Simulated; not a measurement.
**BBrH₂Zn: an energy map over bond length B1–Zn2 and bond length B1–H5**

A grid of calculations on BBrH2Zn, SMILES [BH2][Zn][Br], to see where the energy is lowest and how it rises around there.

Computed with an electronic-structure code. Level: RHF/def2-TZVP.

**1. Where the work starts**

SMILES `[BH2][Zn][Br]`, 5 atoms, charge 0, spin multiplicity 1.

Atoms are counted from 1 here; the program's logs count them from 0.

Bond lengths: B1–Zn2 2.043 Å, B1–H4 1.218 Å, B1–H5 1.217 Å, Zn2–Br3 2.268 Å. Angles: Zn2–B1–H4 121.4°, Zn2–B1–H5 121.4°, H4–B1–H5 117.2°, B1–Zn2–Br3 179.9°.

Geometry (Å):

```
B    -0.6537    0.5673   -0.4617
Zn    0.7062   -0.6130    0.5029
Br    2.2138   -1.9252    1.5738
H    -1.5802    0.0850   -1.0871
H    -0.5664    1.7815   -0.4432
```

This geometry comes from a loose relaxation at PBE in a small basis, which is not shown.

**2. Relaxing the molecule**

The input, input.yaml:

```yaml
crystal:
  periodic: [false, false, false]
  atoms:
    - { symbol: B, position_ang: [-0.653655, 0.567309, -0.461708] }
    - { symbol: Zn, position_ang: [0.706184, -0.612968, 0.502879] }
    - { symbol: Br, position_ang: [2.213804, -1.92524, 1.573822] }
    - { symbol: H, position_ang: [-1.58024, 0.084961, -1.087093] }
    - { symbol: H, position_ang: [-0.566403, 1.781508, -0.44324] }
basis:
  gaussian: { orbitals: def2-TZVP }
hamiltonian:
  xc: hf
output:
  forces: true
relax:
  f_tol: 0.003
  max_steps: 120
```

Started as:

```
$ dft run input.yaml --threads 1 --pin off --max-ram 2560MiB --backend cpu --events-out ev --progress --plain --runs-dir out
```

The program printed, cut to the lines that bear on the results:

```text
Warning: RAYON_NUM_THREADS=1 ignored (pool sized by the plan → 1); use --threads N
[...]
Functional definition: HF
[...]
1104 factors; integrals over basis functions are off by at most 3.1e-4 eV
[...]
mean field -119079.75569236 eV, -4376.1003065369 hartree, gradient 1.0e-5 eV, S^2 0.000000; 0 other end points of the search recorded, 0 dependent functions left out
[...]
reference -119079.75569236 eV, -4376.1003065369 hartree; 36, 36 occupied and 103, 103 virtual orbitals, 1104 factors
relax step   1: F+E_penalty+E_count = -119079.75569236 eV  Δ(F+E_penalty+E_count) = +0.000e0 eV  max|allowed force component| = 9.447e-1 eV/Å  Δτ_max = 0.0000 Å  (45 SCF iters, accepted)
[...]
relax step   4: F+E_penalty+E_count = -119079.82401000 eV  Δ(F+E_penalty+E_count) = -1.445e-3 eV  max|allowed force component| = 7.949e-2 eV/Å  Δτ_max = 0.0148 Å  (46 SCF iters, accepted)
[...]
relax step   5: F+E_penalty+E_count = -119079.82458027 eV  Δ(F+E_penalty+E_count) = -5.703e-4 eV  max|allowed force component| = 1.564e-3 eV/Å  Δτ_max = 0.0088 Å  (46 SCF iters, accepted)
1104 factors; integrals over basis functions are off by at most 3.1e-4 eV
[...]
mean field -119079.82458027 eV, -4376.1028381207 hartree, gradient 2.0e-5 eV, S^2 0.000000; 1 other end points of the search recorded, 0 dependent functions left out
[...]
reference -119079.82458027 eV, -4376.1028381207 hartree; 36, 36 occupied and 103, 103 virtual orbitals, 1104 factors
Total energy: -119079.82458027 eV, -4376.1028381207 hartree
Atom 0 at    -0.683117     0.593791    -0.485753 Å, force     0.001047    -0.000708    -0.000370 eV/Å
Atom 1 at     0.734223    -0.638207     0.523275 Å, force     0.001055    -0.000935     0.000002 eV/Å
Atom 2 at     2.266633    -1.970562     1.611634 Å, force    -0.000095     0.000143     0.000476 eV/Å
Atom 3 at    -1.593169     0.129332    -1.096091 Å, force    -0.001564     0.000070    -0.000418 eV/Å
Atom 4 at    -0.604880     1.781217    -0.468406 Å, force    -0.000443     0.001431     0.000310 eV/Å
Dipole moment:    -0.387150     0.336600    -0.274513 e Å
```

Wall time 27 s (1 thread of Arm Neoverse V2, shared host); peak memory 0.3 GiB.

The steps of the relaxation:

```
step  energy from step 1 (eV)  largest force component (eV/Å)
   1                   0.0000                          0.9447
   2                  -0.0615                          0.4173
   3                  -0.0669                          0.0999
   4                  -0.0683                          0.0795
   5                  -0.0689                          0.0016
```

Close pairs (by a distance rule), those that changed most:

```
   bond  before (Å)  after (Å)  change (Å)
 B1–Zn2       2.043      2.132      +0.089
Zn2–Br3       2.268      2.304      +0.036
  B1–H4       1.218      1.190      -0.027
  B1–H5       1.217      1.190      -0.027
```

**3. The grid**

- bond length B1–Zn2: 15 values from 1.833 to 2.985 Å
- bond length B1–H5: 15 values from 1.000 to 1.547 Å

Nothing else is relaxed (all other coordinates rigid). Energies count from the relaxed molecule at the same level. Points are written as (first, second).

Of the runs on the grid, 3 are shown in the steps below; the others differ only in the two coordinates.

**4. Point (2.162 Å, 1.195 Å)**

The input, input.yaml:

```yaml
crystal:
  periodic: [false, false, false]
  atoms:
    - { symbol: B, position_ang: [-0.683117, 0.593791, -0.485753] }
    - { symbol: Zn, position_ang: [0.754264, -0.655627, 0.537543] }
    - { symbol: Br, position_ang: [2.286674, -1.987982, 1.625902] }
    - { symbol: H, position_ang: [-1.593169, 0.129332, -1.096091] }
    - { symbol: H, position_ang: [-0.60456, 1.786078, -0.468335] }
basis:
  gaussian: { orbitals: def2-TZVP }
hamiltonian:
  xc: hf
output:
  forces: true
```

Started as:

```
$ dft run input.yaml --threads 1 --pin off --max-ram 2560MiB --backend cpu --events-out ev --progress --plain --runs-dir out
```

The program printed, cut to the lines that bear on the results:

```text
Warning: RAYON_NUM_THREADS=1 ignored (pool sized by the plan → 1); use --threads N
[...]
Functional definition: HF
[...]
1029 factors; integrals over basis functions are off by at most 9.9e-4 eV
[...]
mean field -119079.82002774 eV, -4376.1026708184 hartree, gradient 1.1e-5 eV, S^2 0.000000; 0 other end points of the search recorded, 0 dependent functions left out
[...]
reference -119079.82002774 eV, -4376.1026708184 hartree; 36, 36 occupied and 103, 103 virtual orbitals, 1029 factors
Total energy: -119079.82002774 eV, -4376.1026708184 hartree
Atom 0 at    -0.683117     0.593791    -0.485753 Å, force     0.168432    -0.024621     0.115043 eV/Å
Atom 1 at     0.754264    -0.655627     0.537543 Å, force    -0.183334     0.161020    -0.131305 eV/Å
Atom 2 at     2.286674    -1.987982     1.625902 Å, force    -0.000064     0.000035     0.000496 eV/Å
Atom 3 at    -1.593169     0.129332    -1.096091 Å, force     0.008569    -0.012180     0.006915 eV/Å
Atom 4 at    -0.604560     1.786078    -0.468335 Å, force     0.006398    -0.124254     0.008851 eV/Å
Dipole moment:    -0.385461     0.333676    -0.273270 e Å
```

Wall time 3.8 s (1 thread of Arm Neoverse V2, shared host); peak memory 0.27 GiB.

Energy on the map's scale: 0.44 kJ/mol.

**5. Grid point (2.409 Å, 1.352 Å)**

The input, input.yaml:

```yaml
crystal:
  periodic: [false, false, false]
  atoms:
    - { symbol: B, position_ang: [-0.683117, 0.593791, -0.485753] }
    - { symbol: Zn, position_ang: [0.918479, -0.798368, 0.65445] }
    - { symbol: Br, position_ang: [2.450889, -2.130723, 1.742809] }
    - { symbol: H, position_ang: [-1.593169, 0.129332, -1.096091] }
    - { symbol: H, position_ang: [-0.594239, 1.942722, -0.466046] }
basis:
  gaussian: { orbitals: def2-TZVP }
hamiltonian:
  xc: hf
output:
  forces: true
```

Started as:

```
$ dft run input.yaml --threads 1 --pin off --max-ram 2560MiB --backend cpu --events-out ev --progress --plain --runs-dir out
```

The program printed, cut to the lines that bear on the results:

```text
Warning: RAYON_NUM_THREADS=1 ignored (pool sized by the plan → 1); use --threads N
[...]
Functional definition: HF
[...]
1027 factors; integrals over basis functions are off by at most 9.8e-4 eV
[...]
mean field -119079.28808428 eV, -4376.0831222567 hartree, gradient 1.2e-5 eV, S^2 0.000000; 0 other end points of the search recorded, 0 dependent functions left out
[...]
reference -119079.28808428 eV, -4376.0831222567 hartree; 36, 36 occupied and 103, 103 virtual orbitals, 1027 factors
Total energy: -119079.28808428 eV, -4376.0831222567 hartree
Atom 0 at    -0.683117     0.593791    -0.485753 Å, force     1.171965     1.764565     0.748065 eV/Å
Atom 1 at     0.918479    -0.798368     0.654450 Å, force    -1.132670     1.024710    -0.808247 eV/Å
Atom 2 at     2.450889    -2.130723     1.742809 Å, force    -0.012648     0.009105    -0.008422 eV/Å
Atom 3 at    -1.593169     0.129332    -1.096091 Å, force     0.080429    -0.008539     0.056137 eV/Å
Atom 4 at    -0.594239     1.942722    -0.466046 Å, force    -0.107076    -2.789841     0.012468 eV/Å
Dipole moment:    -0.363487     0.262904    -0.256102 e Å
```

It took 3.6 s on 1 thread of Arm Neoverse V2, shared host; peak memory 0.27 GiB.

That is 52 kJ/mol from the zero.

**6. Grid point (2.902 Å, 1.508 Å)**

The input, input.yaml:

```yaml
crystal:
  periodic: [false, false, false]
  atoms:
    - { symbol: B, position_ang: [-0.683117, 0.593791, -0.485753] }
    - { symbol: Zn, position_ang: [1.246244, -1.083273, 0.887792] }
    - { symbol: Br, position_ang: [2.778654, -2.415627, 1.976151] }
    - { symbol: H, position_ang: [-1.593169, 0.129332, -1.096091] }
    - { symbol: H, position_ang: [-0.583983, 2.098368, -0.463772] }
basis:
  gaussian: { orbitals: def2-TZVP }
hamiltonian:
  xc: hf
output:
  forces: true
```

Started as:

```
$ dft run input.yaml --threads 1 --pin off --max-ram 2560MiB --backend cpu --events-out ev --progress --plain --runs-dir out
```

The program printed, cut to the lines that bear on the results:

```text
Warning: RAYON_NUM_THREADS=1 ignored (pool sized by the plan → 1); use --threads N
[...]
Functional definition: HF
[...]
1028 factors; integrals over basis functions are off by at most 1.0e-3 eV
[...]
mean field -119077.65209183 eV, -4376.0230006431 hartree, gradient 1.6e-5 eV, S^2 0.000000; 0 other end points of the search recorded, 0 dependent functions left out
[...]
reference -119077.65209183 eV, -4376.0230006431 hartree; 36, 36 occupied and 103, 103 virtual orbitals, 1028 factors
Total energy: -119077.65209183 eV, -4376.0230006431 hartree
Atom 0 at    -0.683117     0.593791    -0.485753 Å, force     1.519843     2.626072     0.960144 eV/Å
Atom 1 at     1.246244    -1.083273     0.887792 Å, force    -1.566030     1.395759    -1.116491 eV/Å
Atom 2 at     2.778654    -2.415627     1.976151 Å, force    -0.022159     0.017904    -0.015263 eV/Å
Atom 3 at    -1.593169     0.129332    -1.096091 Å, force     0.180980    -0.084290     0.127392 eV/Å
Atom 4 at    -0.583983     2.098368    -0.463772 Å, force    -0.112634    -3.955446     0.044217 eV/Å
Dipole moment:    -0.334703     0.183001    -0.234044 e Å
```

It took 3.7 s on 1 thread of Arm Neoverse V2, shared host; peak memory 0.26 GiB.

On the map this point reads 210 kJ/mol.

**7. Energy over the grid**

225 points were computed. Energies in kJ/mol, from the relaxed molecule at the same level:

| bond length B1–H5 (Å) ↓, bond length B1–Zn2 (Å) → | 1.833 | 1.916 | 1.998 | 2.080 | 2.162 | 2.245 | 2.327 | 2.409 | 2.491 | 2.573 | 2.656 | 2.738 | 2.820 | 2.902 | 2.985 |
| --- | --- | --- | --- | --- | --- | --- | --- | --- | --- | --- | --- | --- | --- | --- | --- |
| 1.547 | 148 | 116 | 98 | 91 | 90 | 96 | 105 | 118 | 133 | 150 | 168 | 187 | 206 | 225 | 244 |
| 1.508 | 134 | 102 | 84 | 76 | 76 | 81 | 90 | 103 | 118 | 135 | 153 | 172 | 191 | 210 | 229 |
| 1.469 | 120 | 88 | 70 | 62 | 61 | 67 | 76 | 89 | 104 | 121 | 139 | 157 | 176 | 195 | 214 |
| 1.430 | 107 | 75 | 57 | 49 | 48 | 53 | 63 | 75 | 90 | 107 | 125 | 143 | 162 | 181 | 200 |
| 1.391 | 95 | 63 | 45 | 36 | 36 | 41 | 50 | 63 | 78 | 94 | 112 | 131 | 150 | 168 | 188 |
| 1.352 | 84 | 52 | 34 | 25 | 25 | 30 | 39 | 52 | 67 | 83 | 101 | 119 | 138 | 157 | 176 |
| 1.313 | 74 | 43 | 24 | 16 | 15 | 20 | 30 | 42 | 57 | 73 | 91 | 109 | 128 | 147 | 166 |
| 1.273 | 67 | 35 | 17 | 8 | 8 | 13 | 22 | 34 | 49 | 65 | 83 | 101 | 120 | 139 | 158 |
| 1.234 | 62 | 30 | 12 | 3 | 3 | 7 | 17 | 29 | 44 | 60 | 78 | 96 | 114 | 133 | 152 |
| 1.195 | 60 | 28 | 10 | 1 | 0 | 5 | 14 | 27 | 41 | 58 | 75 | 93 | 112 | 131 | 150 |
| 1.156 | 62 | 30 | 11 | 3 | 2 | 7 | 16 | 28 | 42 | 59 | 76 | 94 | 113 | 132 | 151 |
| 1.117 | 68 | 36 | 17 | 9 | 8 | 12 | 21 | 34 | 48 | 64 | 82 | 100 | 118 | 137 | 156 |
| 1.078 | 79 | 47 | 28 | 20 | 19 | 23 | 32 | 44 | 59 | 75 | 92 | 110 | 129 | 148 | 166 |
| 1.039 | 96 | 64 | 46 | 37 | 36 | 40 | 49 | 61 | 76 | 92 | 109 | 127 | 146 | 164 | 183 |
| 1.000 | 121 | 89 | 70 | 62 | 61 | 65 | 74 | 86 | 101 | 117 | 134 | 152 | 170 | 189 | 208 |

On the same grid, largest force on an atom (eV/Å):

| bond length B1–H5 (Å) ↓, bond length B1–Zn2 (Å) → | 1.833 | 1.916 | 1.998 | 2.080 | 2.162 | 2.245 | 2.327 | 2.409 | 2.491 | 2.573 | 2.656 | 2.738 | 2.820 | 2.902 | 2.985 |
| --- | --- | --- | --- | --- | --- | --- | --- | --- | --- | --- | --- | --- | --- | --- | --- |
| 1.547 | 7.1 | 5.5 | 4.5 | 4.0 | 4.0 | 4.0 | 4.0 | 4.0 | 4.0 | 4.0 | 4.1 | 4.1 | 4.1 | 4.1 | 4.1 |
| 1.508 | 7.1 | 5.4 | 4.4 | 3.8 | 3.8 | 3.8 | 3.9 | 3.9 | 3.9 | 3.9 | 3.9 | 3.9 | 3.9 | 4.0 | 4.0 |
| 1.469 | 6.9 | 5.3 | 4.2 | 3.6 | 3.6 | 3.7 | 3.7 | 3.7 | 3.7 | 3.7 | 3.7 | 3.8 | 3.8 | 3.8 | 3.8 |
| 1.430 | 6.8 | 5.2 | 4.1 | 3.4 | 3.4 | 3.4 | 3.4 | 3.5 | 3.5 | 3.5 | 3.5 | 3.5 | 3.5 | 3.6 | 3.6 |
| 1.391 | 6.6 | 4.9 | 3.8 | 3.1 | 3.1 | 3.1 | 3.1 | 3.2 | 3.2 | 3.2 | 3.2 | 3.2 | 3.2 | 3.3 | 3.3 |
| 1.352 | 6.3 | 4.7 | 3.5 | 2.8 | 2.7 | 2.8 | 2.8 | 2.8 | 2.8 | 2.8 | 2.8 | 2.9 | 2.9 | 2.9 | 2.9 |
| 1.313 | 6.0 | 4.3 | 3.1 | 2.4 | 2.3 | 2.3 | 2.3 | 2.3 | 2.3 | 2.4 | 2.4 | 2.4 | 2.4 | 2.4 | 2.4 |
| 1.273 | 5.6 | 3.9 | 2.7 | 1.9 | 1.7 | 1.7 | 1.7 | 1.7 | 2.0 | 2.2 | 2.3 | 2.3 | 2.4 | 2.4 | 2.4 |
| 1.234 | 5.2 | 3.4 | 2.1 | 1.2 | 1.0 | 1.0 | 1.4 | 1.7 | 2.0 | 2.2 | 2.3 | 2.3 | 2.4 | 2.4 | 2.4 |
| 1.195 | 5.0 | 3.1 | 1.6 | 0.6 | 0.3 | 0.9 | 1.4 | 1.7 | 2.0 | 2.1 | 2.3 | 2.3 | 2.4 | 2.4 | 2.4 |
| 1.156 | 5.0 | 3.1 | 1.6 | 0.9 | 1.0 | 1.4 | 1.7 | 2.0 | 2.1 | 2.2 | 2.3 | 2.3 | 2.4 | 2.4 | 2.4 |
| 1.117 | 5.0 | 3.1 | 2.2 | 2.2 | 2.2 | 2.6 | 2.9 | 3.0 | 3.2 | 3.2 | 3.3 | 3.2 | 3.2 | 3.2 | 3.1 |
| 1.078 | 5.0 | 3.7 | 3.7 | 3.7 | 3.7 | 4.0 | 4.3 | 4.5 | 4.6 | 4.6 | 4.7 | 4.7 | 4.6 | 4.6 | 4.5 |
| 1.039 | 5.6 | 5.6 | 5.5 | 5.5 | 5.5 | 5.8 | 6.1 | 6.2 | 6.3 | 6.4 | 6.4 | 6.4 | 6.4 | 6.4 | 6.3 |
| 1.000 | 7.8 | 7.8 | 7.8 | 7.8 | 7.8 | 8.0 | 8.2 | 8.4 | 8.5 | 8.6 | 8.6 | 8.6 | 8.6 | 8.5 | 8.5 |

**8. Results**

| quantity | value |
| --- | --- |
| lowest point | (2.162 Å, 1.195 Å), 0.44 kJ/mol |
| highest computed point | (2.985 Å, 1.547 Å), 244 kJ/mol above the lowest |
| largest force on an atom (eV/Å) | 0.3 at (2.162 Å, 1.195 Å) to 8.6 at (2.656 Å, 1.000 Å); 0.3 at the lowest point |
| time for the whole task | 14 min on 1 thread, shared host |

What this shows: The lowest computed point is at (2.162 Å, 1.195 Å), 0.44 kJ/mol from the relaxed molecule at the same level. The grid shows no well of another kind. The highest computed point, (2.985 Å, 1.547 Å), lies 244 kJ/mol above the lowest. Round the minimum the two coordinates are nearly uncoupled.
